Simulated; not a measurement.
# Ta2H: what a guessed cell relaxes into

Aim: relax a trial structure of Ta2H and see where it ends.

Program: an electronic-structure code. Level of theory: DFT PBE, scalar-relativistic, plane waves, PAW. These are calculated values, not measurements.

## (1) The system as given

The structure is cubic, space group F-43m (No. 216). The conventional cell has a = 5.469 Å, b = 5.469 Å, c = 5.469 Å, α = 90.00°, β = 90.00°, γ = 90.00°. Ta (site symmetry -43m) has 4 Ta at 2.37 Å as nearest neighbours. Ta (site symmetry -43m) has 4 Ta at 2.37 Å and 4 H at 2.37 Å as nearest neighbours. H (site symmetry -43m) has 4 Ta at 2.37 Å as nearest neighbours.

Structure file:

```cif
data_structure
_symmetry_space_group_name_H-M 'P 1'
_symmetry_Int_Tables_number 1
_cell_length_a 3.8672
_cell_length_b 3.8672
_cell_length_c 3.8672
_cell_angle_alpha 60.000
_cell_angle_beta 60.000
_cell_angle_gamma 60.000
_cell_volume 40.89
loop_
_atom_site_label
_atom_site_type_symbol
_atom_site_fract_x
_atom_site_fract_y
_atom_site_fract_z
_atom_site_occupancy
Ta1 Ta 0.75000 0.75000 0.75000 1
Ta2 Ta 0.00000 0.00000 0.00000 1
H1 H 0.25000 0.25000 0.25000 1
```

A structure generator made this guess: random cell by space group and Wyckoff sites (F-43m, No. 216). Lengths come from tabulated atomic sizes and are only a guess.

## (2) The guess as it stands, on a coarse mesh

Input file input.yaml:

```yaml
crystal:
  lattice:
    - [0.0, 2.73450346, 2.73450346]
    - [2.73450346, 0.0, 2.73450346]
    - [2.73450346, 2.73450346, 0.0]
  atoms:
    - { symbol: Ta, position: [0.75, 0.75, 0.75] }
    - { symbol: Ta, position: [0.0, 0.0, 0.0] }
    - { symbol: H, position: [0.25, 0.25, 0.25] }
basis:
  ecutwfc: 420
kpoints:
  mp_grid: { grid: [6, 6, 6] }
hamiltonian:
  xc: pbe
scf:
  occupations: { method: gaussian, width: 0.1 }
  lower_state_search: "off"
output:
  forces: true
  stress: true
  eigenvalues: true
```

On the command line:

```sh
dft run input.yaml --threads 1 --pin off --max-ram 2560MiB --backend cpu --events-out ev --progress --plain --runs-dir out
```

What it wrote, shortened:

```text
Warning: RAYON_NUM_THREADS=1 ignored (pool sized by the plan → 1); use --threads N
[...]
Pseudopotentials: kind: paw
Pseudopotential: Ta, paw, valence charge 13, recommended cutoff 420 eV (normal), Ta.paw
Pseudopotential: H, paw, valence charge 1, recommended cutoff 420 eV (normal), H.paw
Functional definition: PBE
[...]
Crystal: 3 atoms, lattice volume = 40.895 Å³
Basis set: ecut = 420 eV, 821 PW (Γ), exchange–correlation on 54×54×54 points (8 copies of the dense FFT grid, shifted against one another)
Bands: 18, of which v1, the nominal top of the filled ones, is band 14 counted from 1 (13 counted from 0)
Symmetry: 24 space group operations
Space group: F-43m (ITA 216), of the structure as read, at distance tolerance 3.4e-5 Å
k-points: 16 of 216 (time reversal used)
[...]
SCF iter   1: F=—  HF=-19872.559948 eV  |F-HF|=—  |Δ(HF+E_count)|=         —  Δρ=1.57e-2  dr2=1.77e-1  ethr=1.77e-3  ⟨swp⟩=5.2  Hψ=1420  notcnv=0
[...]
SCF iter   6: F=-19872.507547 eV  HF=-19872.507547 eV  |F-HF|=6.69e-10  |Δ(HF+E_count)|=   6.38e-8  Δρ=5.31e-6  dr2=6.87e-9  ethr=3.70e-10  ⟨swp⟩=5.5  Hψ=1188  notcnv=0
[...]
SCF converged after 6 iterations
Free energy (F): -19872.507547 eV
[...]
E sigma→0 (E₀):  -19872.499202 eV
Entropy (-TS):   -0.016690 eV (-5.563 meV/atom)
Fermi energy:    16.460533 eV
[...]
--- Forces (eV/Å), atoms counted from 1 ---
  atom   1  Ta    -0.00000000     0.00000000     0.00000000
  atom   2  Ta     0.00000000    -0.00000000    -0.00000000
  atom   3  H     -0.00000000    -0.00000000     0.00000000
[...]
--- Stress (GPa, compression-positive) ---
       47.955072       0.000000       0.000000
        0.000000      47.955072      -0.000000
        0.000000      -0.000000      47.955072
  P = ⅓ Tr σ = 47.9551 GPa (479.551 kbar)
--- Band table (eV; the first three rows and the last of 16) ---
  k-point 0: bands = ["-50.6834", "-49.7920", "-18.0009", "-18.0009", "-18.0009", "-16.1698", "-16.1698", "-16.1698", "7.9672", "14.2272", "14.2272", "15.8253", "15.8253", "15.8253", "18.8109", "18.8109", "18.8109", "19.2134"]
[...]
```

Wall time 0.63 s (1 thread of Intel Xeon 6975P-C (Granite Rapids), shared host); peak memory 0.34 GiB.

Read-out: pressure 48.0 GPa, largest force 0.00 eV/Å, gap on this mesh none (metal). A guess like this is first relaxed loosely on the coarse mesh.

## (3) Rough relaxation on the coarse mesh

Edit input.yaml of step 2 so:

```diff
@@ -22 +22,6 @@
   eigenvalues: true
+relax:
+  adjacent_minimum: "off"
+  f_tol: 0.04
+  max_steps: 70
+  cell: { stress_tol: 0.4 }
```

On the command line:

```sh
dft run input.yaml --threads 1 --pin off --max-ram 2560MiB --backend cpu --events-out ev --progress --plain --runs-dir out
```

What it wrote:

```text
Warning: RAYON_NUM_THREADS=1 ignored (pool sized by the plan → 1); use --threads N
Engine: dft, x86_64-unknown-linux-gnu
Pseudopotentials: kind: paw
Pseudopotential: Ta, paw, valence charge 13, recommended cutoff 420 eV (normal), Ta.paw
Pseudopotential: H, paw, valence charge 1, recommended cutoff 420 eV (normal), H.paw
Functional definition: PBE
  parameter kappa = 0.804
  parameter beta = 0.06672455060314922
  exchange = pbe_x(kappa = kappa, mu = beta*pi^2/3)
  correlation = pbe_c(beta = beta)
Crystal: 3 atoms, lattice volume = 40.895 Å³
Basis set: ecut = 420 eV, 821 PW (Γ), exchange–correlation on 54×54×54 points (8 copies of the dense FFT grid, shifted against one another)
Bands: 18, of which v1, the nominal top of the filled ones, is band 14 counted from 1 (13 counted from 0)
Symmetry: 24 space group operations
Space group: F-43m (ITA 216), of the structure as read, at distance tolerance 3.4e-5 Å
k-points: 16 of 216 (time reversal used)
Non-local potential: Ta, projectors of the file, l = 0: 3, l = 1: 2, l = 2: 2, l = 3: 1
Non-local potential: H, projectors of the file, l = 0: 2, l = 1: 1
PAW form: soft (Blöchl's): semilocal exchange-correlation on the pseudo side does not see the compensation charge
PAW one-centre angular grid: Ta, 590 points (default); XC on 64 Gauss nodes
PAW one-centre angular grid: H, 110 points (default); XC on 64 Gauss nodes
Initial density: superposition of atomic densities (neutral atoms: chi_scale 0, normalization atom), corrected by the library's trained network
Initial wavefunctions: pseudopotential atomic-orbital guess
Functional: x = pbe(κ = 0.804, μ = 0.2195149727645171), c = pbe(β = 0.06672455060314922)
SCF iter   1: F=—  HF=-19872.559947 eV  |F-HF|=—  |Δ(HF+E_count)|=         —  Δρ=1.57e-2  dr2=1.77e-1  ethr=1.77e-3  ⟨swp⟩=5.2  Hψ=1420  notcnv=0
preconditioner: auto → none  [insulator: Δε(μ)=0.121 eV  Ē_g=5.012 eV  σ=0.100 eV  W_gap=0.61  n_scr=14 (ndim 8)  ℏωp=19.3 eV  f_vac=0.000  D(μ)=3.18/eV (n_scr^D=26)  ε∞_Penn≈15.8]
SCF iter   2: F=—  HF=-19872.511380 eV  |F-HF|=—  |Δ(HF+E_count)|=   4.86e-2  Δρ=4.89e-3  dr2=1.29e-2  ethr=6.54e-4  ⟨swp⟩=2.0  Hψ=472  notcnv=0  defer=1
SCF iter   3: F=—  HF=-19872.507531 eV  |F-HF|=—  |Δ(HF+E_count)|=   3.85e-3  Δρ=1.01e-3  dr2=2.32e-4  ethr=4.78e-5  ⟨swp⟩=2.0  Hψ=356  notcnv=0  defer=1
SCF iter   4: F=—  HF=-19872.507547 eV  |F-HF|=—  |Δ(HF+E_count)|=   1.63e-5  Δρ=1.39e-4  dr2=5.07e-6  ethr=8.60e-7  ⟨swp⟩=2.0  Hψ=360  notcnv=0  defer=1
SCF iter   5: F=—  HF=-19872.507547 eV  |F-HF|=—  |Δ(HF+E_count)|=   4.84e-7  Δρ=2.39e-5  dr2=1.22e-7  ethr=1.88e-8  ⟨swp⟩=2.0  Hψ=381  notcnv=0  defer=1
SCF iter   6: F=-19872.507547 eV  HF=-19872.507547 eV  |F-HF|=6.77e-10  |Δ(HF+E_count)|=   6.42e-8  Δρ=5.31e-6  dr2=6.88e-9  ethr=3.70e-10  ⟨swp⟩=5.5  Hψ=1188  notcnv=0
SCF 1 converged in 6 iterations: F = -19872.507547 eV  dr2 = 6.88e-9
relax step   1: F+E_penalty+E_count = -19872.50754690 eV  Δ(F+E_penalty+E_count) = +0.000e0 eV  max|allowed force component| = 3.455e-16 eV/Å  Δτ_max = 0.0000 Å  P = +47.955 GPa  Ω = 40.895 Å³  (6 SCF iters, dr2 threshold 1.00e-7 eV, accepted)
Crystal: 3 atoms, lattice volume = 47.172 Å³
Basis set: ecut = 420 eV, 941 PW (Γ), exchange–correlation on 54×54×54 points (8 copies of the dense FFT grid, shifted against one another)
Initial density: handed on by an earlier stage of this run
Initial wavefunctions: those handed on with the density
iter 1 solved again at ethr=3.57e-4 eV; its pass at ethr=3.10e-3 eV (dr2=9.63e-2 eV) is discarded
SCF iter   1: F=—  HF=-19873.812840 eV  |F-HF|=—  |Δ(HF+E_count)|=         —  Δρ=1.01e-2  dr2=9.60e-2  ethr=3.57e-4  ⟨swp⟩=1.0  Hψ=1949  notcnv=0
preconditioner: auto → Kerker (q_TF=auto, 2.486 Å⁻¹)  [metal: Δε(μ)=0.061 eV  Ē_g=4.357 eV  σ=0.100 eV  W_gap=0.33  n_scr=14 (ndim 8)  ℏωp=17.9 eV  f_vac=0.000  D(μ)=3.45/eV (n_scr^D=50)]
SCF iter   2: F=—  HF=-19873.798284 eV  |F-HF|=—  |Δ(HF+E_count)|=   1.46e-2  Δρ=5.88e-3  dr2=3.21e-2  ethr=3.55e-4  ⟨swp⟩=1.0  Hψ=288  notcnv=0
SCF iter   3: F=—  HF=-19873.790144 eV  |F-HF|=—  |Δ(HF+E_count)|=   8.14e-3  Δρ=1.97e-3  dr2=3.60e-3  ethr=1.19e-4  ⟨swp⟩=2.0  Hψ=360  notcnv=0
SCF iter   4: F=—  HF=-19873.789626 eV  |F-HF|=—  |Δ(HF+E_count)|=   5.18e-4  Δρ=8.06e-4  dr2=4.45e-4  ethr=1.33e-5  ⟨swp⟩=1.9  Hψ=370  notcnv=0
SCF iter   5: F=—  HF=-19873.789691 eV  |F-HF|=—  |Δ(HF+E_count)|=   6.50e-5  Δρ=2.46e-4  dr2=3.36e-5  ethr=1.65e-6  ⟨swp⟩=2.0  Hψ=362  notcnv=0
SCF iter   6: F=—  HF=-19873.789703 eV  |F-HF|=—  |Δ(HF+E_count)|=   1.21e-5  Δρ=6.42e-5  dr2=2.51e-6  ethr=1.24e-7  ⟨swp⟩=2.1  Hψ=375  notcnv=0
SCF iter   7: F=-19873.789703 eV  HF=-19873.789703 eV  |F-HF|=2.44e-8  |Δ(HF+E_count)|=   5.14e-7  Δρ=1.22e-5  dr2=6.77e-8  ethr=1.11e-9  ⟨swp⟩=3.9  Hψ=1302  notcnv=0
SCF 2 converged in 7 iterations: F = -19873.789703 eV  dr2 = 6.77e-8
relax step   2: F+E_penalty+E_count = -19873.78970327 eV  Δ(F+E_penalty+E_count) = -1.282e0 eV  max|allowed force component| = 1.907e-16 eV/Å  Δτ_max = 0.0000 Å  P = +20.214 GPa  Ω = 47.172 Å³  energy of the carried Pulay correction = -3.344e-3 eV  (7 SCF iters, dr2 threshold 3.00e-7 eV, accepted)
Crystal: 3 atoms, lattice volume = 53.089 Å³
Basis set: ecut = 420 eV, 1037 PW (Γ), exchange–correlation on 54×54×54 points (8 copies of the dense FFT grid, shifted against one another)
iter 1 solved again at ethr=2.36e-4 eV; its pass at ethr=3.10e-3 eV (dr2=6.37e-2 eV) is discarded
SCF iter   1: F=—  HF=-19874.246083 eV  |F-HF|=—  |Δ(HF+E_count)|=         —  Δρ=7.20e-3  dr2=6.22e-2  ethr=2.36e-4  ⟨swp⟩=1.0  Hψ=1761  notcnv=0
preconditioner: auto → Kerker (q_TF=auto, 2.438 Å⁻¹)  [metal: Δε(μ)=0.084 eV  Ē_g=3.907 eV  σ=0.100 eV  W_gap=0.42  n_scr=14 (ndim 8)  ℏωp=16.9 eV  f_vac=0.000  D(μ)=4.24/eV (n_scr^D=58)]
SCF iter   2: F=—  HF=-19874.235461 eV  |F-HF|=—  |Δ(HF+E_count)|=   1.06e-2  Δρ=4.05e-3  dr2=1.99e-2  ethr=2.30e-4  ⟨swp⟩=1.0  Hψ=288  notcnv=0
SCF iter   3: F=—  HF=-19874.230553 eV  |F-HF|=—  |Δ(HF+E_count)|=   4.91e-3  Δρ=1.51e-3  dr2=2.38e-3  ethr=7.36e-5  ⟨swp⟩=2.0  Hψ=361  notcnv=0
SCF iter   4: F=—  HF=-19874.230285 eV  |F-HF|=—  |Δ(HF+E_count)|=   2.68e-4  Δρ=6.52e-4  dr2=3.49e-4  ethr=8.80e-6  ⟨swp⟩=2.0  Hψ=362  notcnv=0
SCF iter   5: F=—  HF=-19874.230326 eV  |F-HF|=—  |Δ(HF+E_count)|=   4.12e-5  Δρ=1.81e-4  dr2=2.59e-5  ethr=1.29e-6  ⟨swp⟩=2.0  Hψ=360  notcnv=0
SCF iter   6: F=—  HF=-19874.230334 eV  |F-HF|=—  |Δ(HF+E_count)|=   7.87e-6  Δρ=4.58e-5  dr2=1.36e-6  ethr=9.60e-8  ⟨swp⟩=2.1  Hψ=349  notcnv=0
SCF iter   7: F=-19874.230335 eV  HF=-19874.230334 eV  |F-HF|=3.35e-8  |Δ(HF+E_count)|=   7.31e-7  Δρ=9.24e-6  dr2=4.10e-8  ethr=1.11e-9  ⟨swp⟩=5.6  Hψ=1182  notcnv=0
SCF 3 converged in 7 iterations: F = -19874.230335 eV  dr2 = 4.10e-8
relax step   3: F+E_penalty+E_count = -19874.23033452 eV  Δ(F+E_penalty+E_count) = -4.406e-1 eV  max|allowed force component| = 1.189e-16 eV/Å  Δτ_max = 0.0000 Å  P = +5.057 GPa  Ω = 53.089 Å³  energy of the carried Pulay correction = -6.091e-3 eV  (7 SCF iters, dr2 threshold 3.00e-7 eV, accepted)
Crystal: 3 atoms, lattice volume = 55.405 Å³
Basis set: ecut = 420 eV, 1067 PW (Γ), exchange–correlation on 54×54×54 points (8 copies of the dense FFT grid, shifted against one another)
iter 1 solved again at ethr=2.90e-5 eV; its pass at ethr=3.10e-3 eV (dr2=7.83e-3 eV) is discarded
SCF iter   1: F=—  HF=-19874.273180 eV  |F-HF|=—  |Δ(HF+E_count)|=         —  Δρ=2.47e-3  dr2=7.52e-3  ethr=2.90e-5  ⟨swp⟩=1.1  Hψ=1708  notcnv=0
preconditioner: auto → Kerker (q_TF=auto, 2.420 Å⁻¹)  [metal: Δε(μ)=0.097 eV  Ē_g=3.750 eV  σ=0.100 eV  W_gap=0.48  n_scr=14 (ndim 8)  ℏωp=16.5 eV  f_vac=0.000  D(μ)=4.34/eV (n_scr^D=58)]
SCF iter   2: F=—  HF=-19874.271842 eV  |F-HF|=—  |Δ(HF+E_count)|=   1.34e-3  Δρ=1.34e-3  dr2=2.28e-3  ethr=2.78e-5  ⟨swp⟩=1.0  Hψ=288  notcnv=0
SCF iter   3: F=—  HF=-19874.271261 eV  |F-HF|=—  |Δ(HF+E_count)|=   5.81e-4  Δρ=5.15e-4  dr2=3.03e-4  ethr=8.46e-6  ⟨swp⟩=2.0  Hψ=361  notcnv=0
SCF iter   4: F=—  HF=-19874.271224 eV  |F-HF|=—  |Δ(HF+E_count)|=   3.73e-5  Δρ=2.24e-4  dr2=4.50e-5  ethr=1.12e-6  ⟨swp⟩=2.0  Hψ=363  notcnv=0
SCF iter   5: F=—  HF=-19874.271224 eV  |F-HF|=—  |Δ(HF+E_count)|=   3.20e-7  Δρ=6.32e-5  dr2=3.27e-6  ethr=1.67e-7  ⟨swp⟩=2.0  Hψ=357  notcnv=0
SCF iter   6: F=-19874.271226 eV  HF=-19874.271226 eV  |F-HF|=8.93e-8  |Δ(HF+E_count)|=   1.39e-6  Δρ=1.73e-5  dr2=2.41e-7  ethr=1.11e-9  ⟨swp⟩=3.1  Hψ=1039  notcnv=0
SCF 4 converged in 6 iterations: F = -19874.271226 eV  dr2 = 2.41e-7
relax step   4: F+E_penalty+E_count = -19874.27122564 eV  Δ(F+E_penalty+E_count) = -4.089e-2 eV  max|allowed force component| = 8.765e-17 eV/Å  Δτ_max = 0.0000 Å  P = +0.868 GPa  Ω = 55.405 Å³  energy of the carried Pulay correction = -7.076e-3 eV  (6 SCF iters, dr2 threshold 3.00e-7 eV, accepted)
Crystal: 3 atoms, lattice volume = 55.943 Å³
iter 1 solved again at ethr=1.40e-6 eV; its pass at ethr=3.10e-3 eV (dr2=3.78e-4 eV) is discarded
SCF iter   1: F=—  HF=-19874.272560 eV  |F-HF|=—  |Δ(HF+E_count)|=         —  Δρ=5.49e-4  dr2=3.75e-4  ethr=1.40e-6  ⟨swp⟩=2.0  Hψ=1633  notcnv=0
preconditioner: auto → Kerker (q_TF=auto, 2.416 Å⁻¹)  [metal: Δε(μ)=0.101 eV  Ē_g=3.714 eV  σ=0.100 eV  W_gap=0.50  n_scr=14 (ndim 8)  ℏωp=16.5 eV  f_vac=0.000  D(μ)=4.34/eV (n_scr^D=58)]
SCF iter   2: F=—  HF=-19874.272492 eV  |F-HF|=—  |Δ(HF+E_count)|=   6.77e-5  Δρ=2.93e-4  dr2=1.12e-4  ethr=1.39e-6  ⟨swp⟩=1.0  Hψ=288  notcnv=0
SCF iter   3: F=—  HF=-19874.272460 eV  |F-HF|=—  |Δ(HF+E_count)|=   3.19e-5  Δρ=1.20e-4  dr2=1.74e-5  ethr=4.15e-7  ⟨swp⟩=2.0  Hψ=360  notcnv=0
SCF iter   4: F=—  HF=-19874.272458 eV  |F-HF|=—  |Δ(HF+E_count)|=   2.33e-6  Δρ=5.17e-5  dr2=2.51e-6  ethr=6.43e-8  ⟨swp⟩=2.0  Hψ=363  notcnv=0
SCF iter   5: F=-19874.272458 eV  HF=-19874.272458 eV  |F-HF|=4.79e-8  |Δ(HF+E_count)|=   1.61e-7  Δρ=1.50e-5  dr2=1.77e-7  ethr=1.11e-9  ⟨swp⟩=3.4  Hψ=1035  notcnv=0
SCF 5 converged in 5 iterations: F = -19874.272458 eV  dr2 = 1.77e-7
relax step   5: F+E_penalty+E_count = -19874.27245793 eV  Δ(F+E_penalty+E_count) = -1.232e-3 eV  max|allowed force component| = 1.081e-16 eV/Å  Δτ_max = 0.0000 Å  P = +0.004 GPa  Ω = 55.943 Å³  energy of the carried Pulay correction = -7.298e-3 eV  (5 SCF iters, dr2 threshold 3.00e-7 eV, accepted)
Basis set: ecut = 420 eV, 1067 PW (Γ), exchange–correlation on 60×60×60 points (8 copies of the dense FFT grid, shifted against one another)
Initial wavefunctions: pseudopotential atomic-orbital guess (no wavefunctions were taken with the density)
iter 1 solved again at ethr=3.95e-7 eV; its pass at ethr=3.10e-3 eV (dr2=1.07e-4 eV) is discarded
SCF iter   1: F=—  HF=-19874.285376 eV  |F-HF|=—  |Δ(HF+E_count)|=         —  Δρ=1.07e-3  dr2=6.17e-5  ethr=3.95e-7  ⟨swp⟩=2.8  Hψ=1975  notcnv=0
preconditioner: auto → none  [insulator: Δε(μ)=0.102 eV  Ē_g=3.712 eV  σ=0.100 eV  W_gap=0.50  n_scr=14 (ndim 8)  ℏωp=16.5 eV  f_vac=0.000  D(μ)=4.32/eV (n_scr^D=58)  ε∞_Penn≈20.7]
SCF iter   2: F=—  HF=-19874.286517 eV  |F-HF|=—  |Δ(HF+E_count)|=   1.14e-3  Δρ=5.26e-4  dr2=1.32e-5  ethr=2.28e-7  ⟨swp⟩=2.0  Hψ=312  notcnv=0
SCF iter   3: F=—  HF=-19874.286901 eV  |F-HF|=—  |Δ(HF+E_count)|=   3.84e-4  Δρ=2.53e-5  dr2=5.52e-8  ethr=4.88e-8  ⟨swp⟩=2.7  Hψ=495  notcnv=0
SCF iter   4: F=—  HF=-19874.286903 eV  |F-HF|=—  |Δ(HF+E_count)|=   2.46e-6  Δρ=3.41e-6  dr2=4.41e-9  ethr=2.04e-10  ⟨swp⟩=2.0  Hψ=381  notcnv=0
iter 5 did not close the SCF: its close was put off for the readings that it lacked (scf_convergence_deferred on its scf_iter line)
SCF iter   5: F=-19874.286903 eV  HF=-19874.286903 eV  |F-HF|=1.82e-11  |Δ(HF+E_count)|=   3.77e-9  Δρ=8.02e-7  dr2=2.65e-10  ethr=1.63e-11  ⟨swp⟩=2.0  Hψ=381  notcnv=0
SCF iter   6: F=-19874.286903 eV  HF=-19874.286903 eV  |F-HF|=3.64e-12  |Δ(HF+E_count)|=  1.27e-10  Δρ=8.98e-8  dr2=1.39e-12  ethr=1.00e-12  ⟨swp⟩=2.0  Hψ=837  notcnv=0
SCF 6 converged in 6 iterations: F = -19874.286903 eV  dr2 = 1.39e-12
relax step   6: F+E_penalty+E_count = -19874.28690333 eV  Δ(F+E_penalty+E_count) = -1.445e-2 eV  max|allowed force component| = 8.847e-17 eV/Å  Δτ_max = 0.0000 Å  P = +0.122 GPa  Ω = 55.943 Å³  stress off target by 1.22e-1 GPa  SCF on the basis re-selected at this cell (its energy is not comparable with the rows above)  (6 SCF iters)
basis re-selected at this cell: Δ(F+E_penalty+E_count) = -1.445e-2 eV, ΔP = +0.118 GPa vs the last step (what re-selecting the basis moved, of the pressure what is left beyond the Pulay correction that the steps carried, after the strain that the cell walked since its last selection, with what the two solves' SCF thresholds leave and, on support functions, any second-order correction that the steps lacked; it is no measure of the basis error at this ecutwfc). The dense FFT grid was sized anew with the basis: this SCF ran on 30×30×30 points, the steps before it on 27×27×27, so part of this shift can come from that change (see relax.cell in the input reference). This SCF's stress stands 1.22e-1 GPa from its target on what of the cell is left free (relax.cell.stress_tol is 4.00e-1 GPa) and its largest allowed force component is 8.85e-17 eV/Å (relax.f_tol is 4.00e-2 eV/Å): within both
SCF converged after 6 iterations
Free energy (F): -19874.286903 eV
Harris-Foulkes:  -19874.286903 eV  (|F-HF|=3.64e-12)
Internal energy: -19874.265297 eV  (E = F + TS)
E sigma→0 (E₀):  -19874.276100 eV
Entropy (-TS):   -0.021607 eV (-7.202 meV/atom)
Fermi energy:    11.088787 eV
--- Per-component energies (eV) ---
  E_band       = -394.607280
  E_kinetic    = 738.754200
  E_local      = -1852.115208  (includes V_loc(G=0)·N_el)
  E_nonlocal   = 35.577898
  E_hartree    = 660.735199
  E_xc         = -440.586242
  E_vxc        = -412.793336  (∫ρ·V_xc dr)
  E_paw        = -16793.632760  (= ΣΔE_a)
  E_vpaw       = -225.500775  (= ΣTr[D̂ρ^β])
  E_aug_tail   = -0.000477  (compensation charges beyond the density's cutoff)
  E_ewald      = -2222.997907
  E_smearing   = -0.021607  (= −TS)
  E_closure    = -0.000000  (closes the sum)
  Σ components = -19874.286903   (vs F -19874.286903, Δ=0.00e0)
--- Forces (eV/Å), atoms counted from 1 ---
  atom   1  Ta    -0.00000000     0.00000000     0.00000000
  atom   2  Ta    -0.00000000    -0.00000000    -0.00000000
  atom   3  H     -0.00000000    -0.00000000    -0.00000000
  max |Σ_I F_I| component: 1.09e-16 eV/Å
--- Stress (GPa, compression-positive) ---
        0.121949       0.000000       0.000000
        0.000000       0.121949      -0.000000
        0.000000      -0.000000       0.121949
  P = ⅓ Tr σ = 0.1219 GPa (1.219 kbar)
--- Band table (eV; the first three rows and the last of 16) ---
  k-point 0: bands = ["-56.1968", "-55.9081", "-23.0704", "-23.0704", "-23.0704", "-22.2332", "-22.2332", "-22.2332", "4.1309", "9.9535", "9.9535", "10.6179", "10.6179", "10.6179", "12.7720", "12.8537", "12.8537", "12.8537"]
  k-point 1: bands = ["-56.1840", "-55.9213", "-23.0952", "-23.0952", "-23.0672", "-22.2398", "-22.2068", "-22.2068", "4.5463", "9.7443", "9.7443", "10.2566", "11.0122", "11.0122", "11.3138", "12.8370", "12.8370", "14.1432"]
  k-point 2: bands = ["-56.1535", "-55.9528", "-23.1409", "-23.1409", "-23.0623", "-22.2511", "-22.1580", "-22.1580", "5.6158", "9.1557", "9.7569", "9.7569", "10.5435", "10.9757", "10.9757", "13.4094", "13.4094", "14.7859"]
  k-point 15: bands = ["-56.0947", "-56.0126", "-23.2571", "-23.2570", "-22.6965", "-22.6234", "-22.0387", "-22.0382", "6.6427", "8.9016", "9.6691", "9.7494", "10.9450", "11.2002", "11.9151", "12.2425", "13.6315", "15.1524"]
--- Relaxed structure (5 steps of the walk, 5 accepted, 1 SCFs on fresh bases) ---
  F+E_penalty+E_count = -19874.28690333 eV   max|allowed force component| = 8.847e-17 eV/Å   (the final SCF, on the basis selected at the relaxed cell)
  cell:  # Å, volume = 55.9434 Å³
    - [1.39932685577855e-33, 3.0355653543282357, 3.0355653543282357]
    - [3.0355653543282357, 8.890473935314682e-33, 3.0355653543282357]
    - [3.0355653543282357, 3.0355653543282357, 2.291967210660616e-33]
  atoms:
    - { symbol: Ta, position: [0.7500000000000001, 0.7500000000000001, 0.7500000000000001] }
    - { symbol: Ta, position: [1.4005438272493662e-33, -9.138872502935014e-34, 2.95906762872661e-35] }
    - { symbol: H, position: [0.25, 0.25, 0.25] }
```

Run time: 6.7 s. Hardware: 1 thread of Intel Xeon 6975P-C (Granite Rapids), shared host; peak memory 0.36 GiB.

The steps of the relaxation:

| step | E - E(step 1) (eV/cell) | largest force component (eV/Å) | pressure (GPa) | volume (Å³) |
| --- | --- | --- | --- | --- |
| 1 | 0.0000 | 0.0000 | 47.96 | 40.89 |
| 2 | -1.2822 | 0.0000 | 20.21 | 47.17 |
| 3 | -1.7228 | 0.0000 | 5.06 | 53.09 |
| 4 | -1.7637 | 0.0000 | 0.87 | 55.41 |
| 5 | -1.7649 | 0.0000 | 0.00 | 55.94 |
| 6 | -1.7794 | 0.0000 | 0.12 | 55.94 |

Step 1 is the start. Step 6 repeats the geometry before it on a plane-wave basis chosen anew for that cell, so its energy need not be comparable with the rows above.

Lengths and angles in the start's conventional setting:

|  | before | after | change |
| --- | --- | --- | --- |
| a (Å) | 5.469 | 6.071 | +11.0 % |
| b (Å) | 5.469 | 6.071 | +11.0 % |
| c (Å) | 5.469 | 6.071 | +11.0 % |
| volume (Å³/atom) | 13.63 | 18.65 | +36.8 % |
| shortest distance (Å) | 2.368 | 2.629 | +11.0 % |
| space group (0.01 Å) | F-43m | F-43m | same |

Forces and stress were held to the start's 24 operations: a distortion of lower symmetry was not tested.

(Part 1 of 2 ends here.)
